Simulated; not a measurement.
# Na2C: one candidate structure, part 3 of 3

Aim: relax Na2C from this start, anti-CaC2 type (I4/mmm, No. 139), and see where it ends.

DFT PBE, scalar-relativistic, plane waves, PAW. Earlier steps stand in the parts before.

### Step 4. Relaxing cell and atoms

input.yaml

```yaml
crystal:
  lattice:
    - [-1.546861426, 1.546861426, 6.0209005606]
    - [1.546861426, -1.546861426, 6.0209005606]
    - [1.546861426, 1.546861426, -6.0209005606]
  atoms:
    - { symbol: Na, position: [0.6169513773, 0.6169513773, 0.0] }
    - { symbol: Na, position: [0.3830486227, 0.3830486227, 0.0] }
    - { symbol: C, position: [0.0, 0.0, 0.0] }
basis:
  ecutwfc: 420
kpoints:
  mp_grid: { grid: [20, 20, 20] }
hamiltonian:
  xc: pbe
scf:
  occupations: { method: gaussian, width: 0.1 }
output:
  forces: true
  stress: true
  eigenvalues: true
relax:
  adjacent_minimum: "off"
  f_tol: 0.01
  max_steps: 80
  cell: { stress_tol: 0.05 }
```

Command:

```
$ dft run input.yaml --threads 1 --pin off --max-ram 2560MiB --backend cpu --events-out ev --progress --plain --runs-dir out
```

Output:

```text
Warning: RAYON_NUM_THREADS=1 ignored (pool sized by the plan → 1); use --threads N
basis.fft_grid_basis auto: the FFT boxes are laid along the combinations [[1, 0, 1], [0, 1, 1], [0, 0, 1]] of the cell's own vectors, 3.094, 3.094 and 6.406 Å long. The dense box has 24×24×45 points. Along the cell's own vectors, as sized, it would have 45×45×45, 3.52 times as many. Of the 16 symmetry operations that the crystal satisfies within crystal.symmetry.tolerance (time reversal apart; of a slab, those that keep its plane) the dense box along the cell's own vectors carries 16, and the one as laid loses 12 of those. basis.fft_grid_basis: typed keeps the cell's own vectors: state it where this run's energies or levels are differenced outside the engine with another run's, or held beside a run that keeps those vectors.
Engine: dft, aarch64-unknown-linux-gnu
Pseudopotentials: kind: paw
Pseudopotential: Na, paw, valence charge 9, recommended cutoff 420 eV (normal), Na.paw
Pseudopotential: C, paw, valence charge 4, recommended cutoff 420 eV (normal), C.paw
Functional definition: PBE
  parameter kappa = 0.804
  parameter beta = 0.06672455060314922
  exchange = pbe_x(kappa = kappa, mu = beta*pi^2/3)
  correlation = pbe_c(beta = beta)
Crystal: 3 atoms, lattice volume = 57.627 Å³
Basis set: ecut = 420 eV, 1137 PW (Γ), FFT grids on a1+a3, a2+a3, a3, exchange–correlation on 48×48×90 points (8 copies of the dense FFT grid, shifted against one another)
Bands: 15, of which v1, the nominal top of the filled ones, is band 11 counted from 1 (10 counted from 0)
Symmetry: 16 space group operations
Space group: I4/mmm (ITA 139), of the structure as read, at distance tolerance 3.9e-5 Å
k-points: 641 of 8000
Non-local potential: Na, projectors of the file, l = 0: 3, l = 1: 2, l = 2: 1
Non-local potential: C, projectors of the file, l = 0: 2, l = 1: 2, l = 2: 1
PAW form: soft (Blöchl's): semilocal exchange-correlation on the pseudo side does not see the compensation charge
PAW one-centre angular grid: Na, 110 points (default); XC on 64 Gauss nodes
PAW one-centre angular grid: C, 110 points (default); XC on 64 Gauss nodes
Initial density: superposition of atomic densities (neutral atoms: chi_scale 0, normalization atom), corrected by the library's trained network
Initial wavefunctions: pseudopotential atomic-orbital guess
Functional: x = pbe(κ = 0.804, μ = 0.2195149727645171), c = pbe(β = 0.06672455060314922)
SCF iter   1: F=—  HF=-3219.711427 eV  |F-HF|=—  |Δ(HF+E_count)|=         —  Δρ=8.47e-3  dr2=4.09e-2  ethr=1.77e-3  ⟨swp⟩=5.0  Hψ=42752  notcnv=0
preconditioner: auto → Kerker (q_TF=auto, 2.324 Å⁻¹)  [metal: Δε(μ)=0.003 eV  Ē_g=7.369 eV  σ=0.100 eV  W_gap=0.02  n_scr=12 (ndim 8)  ℏωp=12.0 eV  f_vac=0.000  D(μ)=1.31/eV (n_scr^D=2)]
SCF iter   2: F=—  HF=-3219.703643 eV  |F-HF|=—  |Δ(HF+E_count)|=   7.78e-3  Δρ=4.43e-3  dr2=1.27e-2  ethr=1.86e-4  ⟨swp⟩=1.0  Hψ=14743  notcnv=0
SCF iter   3: F=—  HF=-3219.700411 eV  |F-HF|=—  |Δ(HF+E_count)|=   3.23e-3  Δρ=7.85e-4  dr2=4.86e-4  ethr=5.76e-5  ⟨swp⟩=1.1  Hψ=9670  notcnv=0
SCF iter   4: F=—  HF=-3219.700392 eV  |F-HF|=—  |Δ(HF+E_count)|=   1.89e-5  Δρ=3.39e-4  dr2=8.80e-5  ethr=2.21e-6  ⟨swp⟩=2.0  Hψ=15943  notcnv=0
SCF iter   5: F=—  HF=-3219.700404 eV  |F-HF|=—  |Δ(HF+E_count)|=   1.20e-5  Δρ=1.24e-4  dr2=7.76e-6  ethr=4.00e-7  ⟨swp⟩=2.2  Hψ=14870  notcnv=0
SCF iter   6: F=—  HF=-3219.700404 eV  |F-HF|=—  |Δ(HF+E_count)|=   1.27e-7  Δρ=3.43e-5  dr2=5.21e-7  ethr=3.53e-8  ⟨swp⟩=2.0  Hψ=16568  notcnv=0
SCF iter   7: F=-3219.700404 eV  HF=-3219.700404 eV  |F-HF|=3.67e-9  |Δ(HF+E_count)|=   5.73e-7  Δρ=6.19e-6  dr2=2.18e-8  ethr=4.55e-10  ⟨swp⟩=5.3  Hψ=42536  notcnv=0
SCF 1 converged in 7 iterations: F = -3219.700404 eV  dr2 = 2.18e-8
relax step   1: F+E_penalty+E_count = -3219.70040433 eV  Δ(F+E_penalty+E_count) = +0.000e0 eV  max|allowed force component| = 2.094e-2 eV/Å  Δτ_max = 0.0000 Å  P = +0.444 GPa  Ω = 57.627 Å³  (7 SCF iters, dr2 threshold 1.00e-7 eV, accepted)
Crystal: 3 atoms, lattice volume = 58.860 Å³
Basis set: ecut = 420 eV, 1169 PW (Γ), FFT grids on a1+a3, a2+a3, a3, exchange–correlation on 48×48×90 points (8 copies of the dense FFT grid, shifted against one another)
Initial density: handed on by an earlier stage of this run
Initial wavefunctions: those handed on with the density
iter 1 solved again at ethr=2.24e-5 eV; its pass at ethr=3.10e-3 eV (dr2=4.93e-3 eV) is discarded
SCF iter   1: F=—  HF=-3219.703102 eV  |F-HF|=—  |Δ(HF+E_count)|=         —  Δρ=1.71e-3  dr2=4.77e-3  ethr=2.24e-5  ⟨swp⟩=1.0  Hψ=54829  notcnv=0
preconditioner: auto → Kerker (q_TF=auto, 2.316 Å⁻¹)  [metal: Δε(μ)=0.002 eV  Ē_g=7.396 eV  σ=0.100 eV  W_gap=0.01  n_scr=12 (ndim 8)  ℏωp=11.9 eV  f_vac=0.000  D(μ)=1.60/eV (n_scr^D=12)]
SCF iter   2: F=—  HF=-3219.702415 eV  |F-HF|=—  |Δ(HF+E_count)|=   6.87e-4  Δρ=8.68e-4  dr2=1.19e-3  ethr=2.17e-5  ⟨swp⟩=1.0  Hψ=9615  notcnv=0
SCF iter   3: F=—  HF=-3219.702143 eV  |F-HF|=—  |Δ(HF+E_count)|=   2.72e-4  Δρ=2.38e-4  dr2=1.48e-4  ethr=5.39e-6  ⟨swp⟩=1.0  Hψ=9615  notcnv=0
SCF iter   4: F=—  HF=-3219.702113 eV  |F-HF|=—  |Δ(HF+E_count)|=   3.05e-5  Δρ=9.47e-5  dr2=8.20e-6  ethr=6.71e-7  ⟨swp⟩=2.7  Hψ=15529  notcnv=0
SCF iter   5: F=—  HF=-3219.702112 eV  |F-HF|=—  |Δ(HF+E_count)|=   5.00e-7  Δρ=2.85e-5  dr2=5.78e-7  ethr=3.73e-8  ⟨swp⟩=2.3  Hψ=14759  notcnv=0
SCF iter   6: F=-3219.702112 eV  HF=-3219.702112 eV  |F-HF|=1.35e-8  |Δ(HF+E_count)|=   9.51e-8  Δρ=1.04e-5  dr2=1.30e-7  ethr=1.36e-9  ⟨swp⟩=4.4  Hψ=34187  notcnv=0
SCF 2 converged in 6 iterations: F = -3219.702112 eV  dr2 = 1.30e-7
relax step   2: F+E_penalty+E_count = -3219.70211192 eV  Δ(F+E_penalty+E_count) = -1.708e-3 eV  max|allowed force component| = 1.638e-2 eV/Å  Δτ_max = 0.0215 Å  P = +0.121 GPa  Ω = 58.860 Å³  energy of the carried Pulay correction = -6.165e-4 eV  (6 SCF iters, dr2 threshold 3.00e-7 eV, accepted)
Crystal: 3 atoms, lattice volume = 59.004 Å³
iter 1 solved again at ethr=1.80e-6 eV; its pass at ethr=3.10e-3 eV (dr2=3.96e-4 eV) is discarded
SCF iter   1: F=—  HF=-3219.702229 eV  |F-HF|=—  |Δ(HF+E_count)|=         —  Δρ=4.78e-4  dr2=4.03e-4  ethr=1.80e-6  ⟨swp⟩=2.7  Hψ=54468  notcnv=0
preconditioner: auto → Kerker (q_TF=auto, 2.315 Å⁻¹)  [metal: Δε(μ)=0.001 eV  Ē_g=7.347 eV  σ=0.100 eV  W_gap=0.01  n_scr=12 (ndim 8)  ℏωp=11.8 eV  f_vac=0.000  D(μ)=1.56/eV (n_scr^D=12)]
SCF iter   2: F=—  HF=-3219.702172 eV  |F-HF|=—  |Δ(HF+E_count)|=   5.68e-5  Δρ=1.53e-4  dr2=5.88e-5  ethr=1.80e-6  ⟨swp⟩=1.0  Hψ=9621  notcnv=0
SCF iter   3: F=—  HF=-3219.702169 eV  |F-HF|=—  |Δ(HF+E_count)|=   3.28e-6  Δρ=6.45e-5  dr2=1.16e-5  ethr=2.67e-7  ⟨swp⟩=1.0  Hψ=9615  notcnv=0
SCF iter   4: F=—  HF=-3219.702167 eV  |F-HF|=—  |Δ(HF+E_count)|=   1.99e-6  Δρ=2.42e-5  dr2=5.19e-7  ethr=5.28e-8  ⟨swp⟩=1.1  Hψ=9679  notcnv=0
SCF iter   5: F=—  HF=-3219.702167 eV  |F-HF|=—  |Δ(HF+E_count)|=   1.57e-7  Δρ=1.03e-5  dr2=7.97e-8  ethr=2.36e-9  ⟨swp⟩=2.0  Hψ=11735  notcnv=0
SCF iter   6: F=-3219.702167 eV  HF=-3219.702167 eV  |F-HF|=1.07e-8  |Δ(HF+E_count)|=   4.16e-9  Δρ=5.98e-6  dr2=2.34e-8  ethr=2.04e-10  ⟨swp⟩=3.7  Hψ=27100  notcnv=0
SCF 3 converged in 6 iterations: F = -3219.702167 eV  dr2 = 2.34e-8
relax step   3: F+E_penalty+E_count = -3219.70216702 eV  Δ(F+E_penalty+E_count) = -5.510e-5 eV  max|allowed force component| = 1.076e-3 eV/Å  Δτ_max = 0.0037 Å  P = -0.008 GPa  Ω = 59.004 Å³  energy of the carried Pulay correction = -6.874e-4 eV  (6 SCF iters, dr2 threshold 4.48e-8 eV, accepted)
Initial wavefunctions: pseudopotential atomic-orbital guess (no wavefunctions were taken with the density)
iter 1 solved again at ethr=3.55e-7 eV; its pass at ethr=3.10e-3 eV (dr2=7.81e-5 eV) is discarded
SCF iter   1: F=—  HF=-3219.701847 eV  |F-HF|=—  |Δ(HF+E_count)|=         —  Δρ=3.18e-4  dr2=3.66e-6  ethr=3.55e-7  ⟨swp⟩=3.0  Hψ=66544  notcnv=0
preconditioner: auto → Kerker (q_TF=auto, 2.315 Å⁻¹)  [metal: Δε(μ)=0.003 eV  Ē_g=7.356 eV  σ=0.100 eV  W_gap=0.01  n_scr=12 (ndim 8)  ℏωp=11.8 eV  f_vac=0.000  D(μ)=1.57/eV (n_scr^D=12)]
SCF iter   2: F=—  HF=-3219.702655 eV  |F-HF|=—  |Δ(HF+E_count)|=   8.08e-4  Δρ=1.61e-4  dr2=5.61e-7  ethr=1.66e-8  ⟨swp⟩=2.0  Hψ=11302  notcnv=0
SCF iter   3: F=—  HF=-3219.702854 eV  |F-HF|=—  |Δ(HF+E_count)|=   1.98e-4  Δρ=7.29e-5  dr2=1.81e-7  ethr=2.55e-9  ⟨swp⟩=2.0  Hψ=10852  notcnv=0
SCF iter   4: F=—  HF=-3219.702904 eV  |F-HF|=—  |Δ(HF+E_count)|=   4.98e-5  Δρ=2.62e-6  dr2=4.81e-9  ethr=8.23e-10  ⟨swp⟩=2.3  Hψ=12807  notcnv=0
SCF iter   5: F=—  HF=-3219.702904 eV  |F-HF|=—  |Δ(HF+E_count)|=   2.71e-8  Δρ=1.34e-6  dr2=3.90e-9  ethr=2.19e-11  ⟨swp⟩=3.0  Hψ=16657  notcnv=0
SCF iter   6: F=—  HF=-3219.702904 eV  |F-HF|=—  |Δ(HF+E_count)|=  1.68e-10  Δρ=8.43e-7  dr2=1.69e-9  ethr=1.77e-11  ⟨swp⟩=1.0  Hψ=9615  notcnv=0
SCF iter   7: F=—  HF=-3219.702904 eV  |F-HF|=—  |Δ(HF+E_count)|=  1.15e-10  Δρ=1.93e-7  dr2=7.29e-11  ethr=7.70e-12  ⟨swp⟩=1.2  Hψ=9713  notcnv=0
SCF iter   8: F=-3219.702904 eV  HF=-3219.702904 eV  |F-HF|=3.64e-12  |Δ(HF+E_count)|=  5.91e-12  Δρ=4.73e-8  dr2=5.15e-12  ethr=1.00e-12  ⟨swp⟩=5.0  Hψ=35001  notcnv=0
SCF 4 converged in 8 iterations: F = -3219.702904 eV  dr2 = 5.15e-12
relax step   4: F+E_penalty+E_count = -3219.70290353 eV  Δ(F+E_penalty+E_count) = -7.365e-4 eV  max|allowed force component| = 1.262e-3 eV/Å  Δτ_max = 0.0000 Å  P = +0.007 GPa  Ω = 59.004 Å³  stress off target by 1.24e-2 GPa  SCF on the basis re-selected at this cell (its energy is not comparable with the rows above)  (8 SCF iters)
basis re-selected at this cell: Δ(F+E_penalty+E_count) = -7.365e-4 eV, ΔP = +0.014 GPa vs the last step (what re-selecting the basis moved, of the pressure what is left beyond the Pulay correction that the steps carried, after the strain that the cell walked since its last selection, with what the two solves' SCF thresholds leave and, on support functions, any second-order correction that the steps lacked; it is no measure of the basis error at this ecutwfc). This SCF's stress stands 1.24e-2 GPa from its target on what of the cell is left free (relax.cell.stress_tol is 5.00e-2 GPa) and its largest allowed force component is 1.26e-3 eV/Å (relax.f_tol is 1.00e-2 eV/Å): within both
SCF converged after 8 iterations
Free energy (F): -3219.702904 eV
Harris-Foulkes:  -3219.702904 eV  (|F-HF|=3.64e-12)
Internal energy: -3219.695048 eV  (E = F + TS)
E sigma→0 (E₀):  -3219.698976 eV
Entropy (-TS):   -0.007855 eV (-2.618 meV/atom)
Fermi energy:    3.208772 eV
--- Per-component energies (eV) ---
  E_band       = -438.581835
  E_kinetic    = 320.024329
  E_local      = -2840.628133  (includes V_loc(G=0)·N_el)
  E_nonlocal   = 258.697119
  E_hartree    = 1031.534854
  E_xc         = -123.133759
  E_vxc        = -155.838068  (∫ρ·V_xc dr)
  E_paw        = -623.831462  (= ΣΔE_a)
  E_vpaw       = -83.906787  (= ΣTr[D̂ρ^β])
  E_aug_tail   = -0.000057  (compensation charges beyond the density's cutoff)
  E_ewald      = -1242.357939
  E_smearing   = -0.007855  (= −TS)
  E_closure    = 0.000000  (closes the sum)
  Σ components = -3219.702904   (vs F -3219.702904, Δ=0.00e0)
--- Forces (eV/Å), atoms counted from 1 ---
  atom   1  Na     0.00000000    -0.00000000    -0.00126242
  atom   2  Na    -0.00000000     0.00000000     0.00126242
  atom   3  C      0.00000000     0.00000000     0.00000000
  max |Σ_I F_I| component: 4.34e-19 eV/Å
--- Stress (GPa, compression-positive) ---
        0.012380       0.000000      -0.000000
        0.000000       0.012380      -0.000000
       -0.000000      -0.000000      -0.003947
  P = ⅓ Tr σ = 0.0069 GPa (0.069 kbar)
--- Band table (eV; the first three rows and the last of 641) ---
  k-point 0: bands = ["-48.3655", "-48.3525", "-20.4136", "-20.2552", "-20.2222", "-20.2222", "-20.2083", "-20.2083", "-6.1710", "1.5453", "2.1011", "4.8560", "4.8560", "9.7135", "11.3608"]
  k-point 1: bands = ["-48.3652", "-48.3521", "-20.4123", "-20.2549", "-20.2253", "-20.2246", "-20.2110", "-20.2106", "-6.1266", "1.5978", "2.1648", "4.7402", "4.7472", "9.7313", "11.5267"]
  k-point 2: bands = ["-48.3641", "-48.3511", "-20.4088", "-20.2538", "-20.2343", "-20.2316", "-20.2184", "-20.2173", "-5.9964", "1.7503", "2.3508", "4.4402", "4.4517", "9.7840", "11.9680"]
  k-point 640: bands = ["-48.3649", "-48.3531", "-20.3978", "-20.2716", "-20.2241", "-20.2241", "-20.2064", "-20.2064", "-6.1401", "0.4067", "4.3763", "4.8552", "4.8552", "7.1928", "11.8497"]
--- Relaxed structure (3 steps of the walk, 3 accepted, 1 SCFs on fresh bases) ---
  F+E_penalty+E_count = -3219.70290353 eV   max|allowed force component| = 1.262e-3 eV/Å   (the final SCF, on the basis selected at the relaxed cell)
  cell:  # Å, volume = 59.0037 Å³
    - [-1.5608347712173307, 1.5608347712173307, 6.054878616057349]
    - [1.5608347712173307, -1.5608347712173307, 6.054878616057349]
    - [1.5608347712173307, 1.5608347712173307, -6.054878616057349]
  atoms:
    - { symbol: Na, position: [0.6154695461338715, 0.6154695461338715, 3.0194242410872693e-36] }
    - { symbol: Na, position: [0.3845304538661285, 0.3845304538661285, 1.0801027654359158e-35] }
    - { symbol: C, position: [-3.7215105402439744e-19, -3.7215105402439744e-19, -1.382045189544643e-35] }
```

Run time: 2.1 min. Hardware: 1 thread of Arm Neoverse V2, shared host; peak memory 0.72 GiB.

The steps of the relaxation:

| step | E - E(step 1) (eV/cell) | largest force component (eV/Å) | pressure (GPa) | volume (Å³) |
| --- | --- | --- | --- | --- |
| 1 | 0.0000 | 0.0209 | 0.44 | 57.63 |
| 2 | -0.0017 | 0.0164 | 0.12 | 58.86 |
| 3 | -0.0018 | 0.0011 | -0.01 | 59.00 |
| 4 | -0.0025 | 0.0013 | 0.01 | 59.00 |

Step 1 is the start. Step 4 repeats the geometry before it on a plane-wave basis chosen anew for that cell, so its energy need not be comparable with the rows above.

Lengths and angles in the start's conventional setting:

|  | before | after | change |
| --- | --- | --- | --- |
| a (Å) | 3.094 | 3.122 | +0.9 % |
| b (Å) | 3.094 | 3.122 | +0.9 % |
| c (Å) | 12.042 | 12.110 | +0.6 % |
| volume (Å³/atom) | 19.21 | 19.67 | +2.4 % |
| shortest distance (Å) | 2.602 | 2.613 | +0.4 % |
| space group (0.01 Å) | I4/mmm | I4/mmm | same |

The run keeps the 16 symmetry operations of the start, so it could not have lowered the symmetry.

### Step 5. Results

What follows sums up all 3 parts. Changes of volume or cell count from the first structure of part 1.

Formation energies count from the elements, computed with the same settings in runs not shown here.

```
                          quantity                                                                       value
               cell (conventional)  a = 3.122 Å, b = 3.122 Å, c = 12.110 Å, α = 90.00°, β = 90.00°, γ = 90.00°
                       space group                                                            I4/mmm (No. 139)
                            volume                                                               19.67 Å³/atom
                   gap on the mesh                                                                none (metal)
formation energy from the elements                                                              +1.359 eV/atom
```

What this shows: The space group stayed I4/mmm, and from the first guess the volume went from 17.20 to 19.67 Å³/atom. The formation energy of +1.36 eV/atom is positive, so the elements lie lower than this structure; another structure of the compound can lie lower. Where forces pass 15 eV/Å atoms stand far too close, the PAW spheres overlap strongly and those numbers are rough.
